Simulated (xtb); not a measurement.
# GFN2-xTB run of Ge2H5OF (SMILES [F][GeH2][O][GeH3])

Aim: a geometry optimisation of Ge2H5OF. 

The results are computed with xtb 6.7.1.

1 further run of the same task is left out (set aside as unsound or not needed).

### Step 1. The molecule

Ge2H5OF: 9 atoms, total charge 0, spin state singlet. As SMILES, `[F][GeH2][O][GeH3]`. All atoms were displaced at random from a relaxed shape. The run starts from this shape.

Bond lengths: F1–Ge2 1.736 Å, Ge2–O3 1.633 Å, O3–Ge4 1.742 Å, Ge2–H5 1.490 Å, Ge2–H6 1.587 Å, Ge4–H7 1.538 Å, Ge4–H8 1.625 Å, Ge4–H9 1.614 Å. Some angles: F1–Ge2–O3 111.5°, Ge2–O3–Ge4 132.0°, F1–Ge2–H5 104.4°, F1–Ge2–H6 95.5°, O3–Ge2–H5 116.8°, O3–Ge2–H6 115.3°, O3–Ge4–H7 109.5°, O3–Ge4–H8 100.9°, O3–Ge4–H9 104.5°, H5–Ge2–H6 110.6°.

### Step 2. A geometry optimisation at GFN2-xTB

Contents of input.inp:

```
$opt
   hessian=old
$end
```

Contents of mol.xyz:

```xyz
9

F      1.72050     0.76187    -1.19246
Ge     0.14994     1.29284    -0.67663
O     -0.78149     0.03601    -0.20760
Ge    -0.42944    -1.39289     0.72434
H     -0.35452     2.11805    -1.81046
H      0.68106     2.21988     0.49746
H      0.18877    -2.46406    -0.19001
H     -1.89686    -1.73083     1.33432
H      0.51192    -0.86965     1.92645
```

The run is started by

```
$ xtb -o tight --gfn 2 --chrg 0 --uhf 0 --input input.inp -- mol.xyz | tee xtb.out
```

Standard output:

```text
* xtb version 6.7.1
[...]
          :  # basis functions                  33          :
[...]
          :  # electrons                        26          :
[...]
          :  Hamiltonian                  GFN2-xTB          :
[...]
          :  net charge                          0          :
          :  unpaired electrons                  0          :
[...]
   *** convergence criteria satisfied after 12 iterations ***
[...]
   *** GEOMETRY OPTIMIZATION CONVERGED AFTER 15 ITERATIONS ***
[...]
   *** convergence criteria satisfied after 3 iterations ***
[...]
         ::                     SUMMARY                     ::
         :::::::::::::::::::::::::::::::::::::::::::::::::::::
         :: total energy             -15.283726273148 Eh    ::
         :: gradient norm              0.000259682540 Eh/a0 ::
         :: HOMO-LUMO gap              7.146104465068 eV    ::
         ::.................................................::
         :: SCC energy               -15.329438184193 Eh    ::
         :: -> isotropic ES            0.024751721512 Eh    ::
         :: -> anisotropic ES         -0.003361153840 Eh    ::
         :: -> anisotropic XC          0.000531254933 Eh    ::
         :: -> dispersion             -0.004634328419 Eh    ::
         :: repulsion energy           0.045711911045 Eh    ::
         :: add. restraining           0.000000000000 Eh    ::
         :: total charge               0.000000000000 e     ::
         :::::::::::::::::::::::::::::::::::::::::::::::::::::
[...]
        13        2.0000           -0.4371627             -11.8958 (HOMO)
        14                         -0.1745482              -4.7497 (LUMO)
[...]
     #   Z          covCN         q      C6AA      α(0)
     1   9 F        0.716    -0.266    11.944     4.081
     2  32 Ge       3.426     0.346   169.920    23.674
     3   8 O        1.563    -0.395    20.814     6.156
     4  32 Ge       3.645     0.227   167.421    23.245
     5   1 H        0.939     0.035     2.508     2.476
     6   1 H        0.938     0.029     2.591     2.517
     7   1 H        0.938     0.013     2.840     2.635
     8   1 H        0.938     0.008     2.926     2.675
     9   1 H        0.938     0.003     3.006     2.711
[...]
molecular dipole:
                 x           y           z       tot (Debye)
 q only:       -0.553      -0.016       0.583
   full:       -0.557       0.150       0.554       2.033
molecular quadrupole (traceless):
[...]
          | TOTAL ENERGY              -15.283726273148 Eh   |
          | GRADIENT NORM               0.000259682540 Eh/α |
          | HOMO-LUMO GAP               7.146104465068 eV   |
           -------------------------------------------------
[...]
```

Standard error:

```text
normal termination of xtb
```

Wall time 0.14 s (1 thread of Intel Xeon at 2.70GHz, shared host).

Steps, from the record of the run:

```tsv
step	energy from the first frame kept (eV)
0	0.0000
1	-0.3166
2	-0.3745
3	-0.4058
4	-0.4129
5	-0.4207
6	-0.4234
7	-0.4278
8	-0.4317
9	-0.4337
10	-0.4348
11	-0.4354
12	-0.4354
13	-0.4355
14	-0.4355
```

After the run. Bond lengths: F1–Ge2 1.740 Å, Ge2–O3 1.710 Å, O3–Ge4 1.753 Å, Ge2–H5 1.494 Å, Ge2–H6 1.498 Å, Ge4–H7 1.498 Å, Ge4–H8 1.498 Å, Ge4–H9 1.501 Å. Some angles: F1–Ge2–O3 107.5°, Ge2–O3–Ge4 151.0°, F1–Ge2–H5 105.3°, F1–Ge2–H6 103.8°, O3–Ge2–H5 106.5°, O3–Ge2–H6 111.7°, O3–Ge4–H7 107.1°, O3–Ge4–H8 102.0°, O3–Ge4–H9 108.4°, H5–Ge2–H6 121.0°.

### Step 3. Summary of results

At GFN2-xTB:

```
                      quantity          value
       total energy at the end   -15.28373 Eh
                 dipole moment         2.03 D
                   HOMO energy      -11.90 eV
                   LUMO energy       -4.75 eV
                 HOMO–LUMO gap        7.15 eV
             dispersion energy  -12.17 kJ/mol
mean polarisability (D4 model)     70.2 bohr³
```

What this shows: At the final geometry: Bond lengths: F1–Ge2 1.740 Å, Ge2–O3 1.710 Å, O3–Ge4 1.753 Å, Ge2–H5 1.494 Å, Ge2–H6 1.498 Å, Ge4–H7 1.498 Å, Ge4–H8 1.498 Å, Ge4–H9 1.501 Å. Some angles: F1–Ge2–O3 107.5°, Ge2–O3–Ge4 151.0°, F1–Ge2–H5 105.3°, F1–Ge2–H6 103.8°, O3–Ge2–H5 106.5°, O3–Ge2–H6 111.7°, O3–Ge4–H7 107.1°, O3–Ge4–H8 102.0°, O3–Ge4–H9 108.4°, H5–Ge2–H6 121.0°. The optimisation took 15 steps and changed the energy by -0.435 eV.
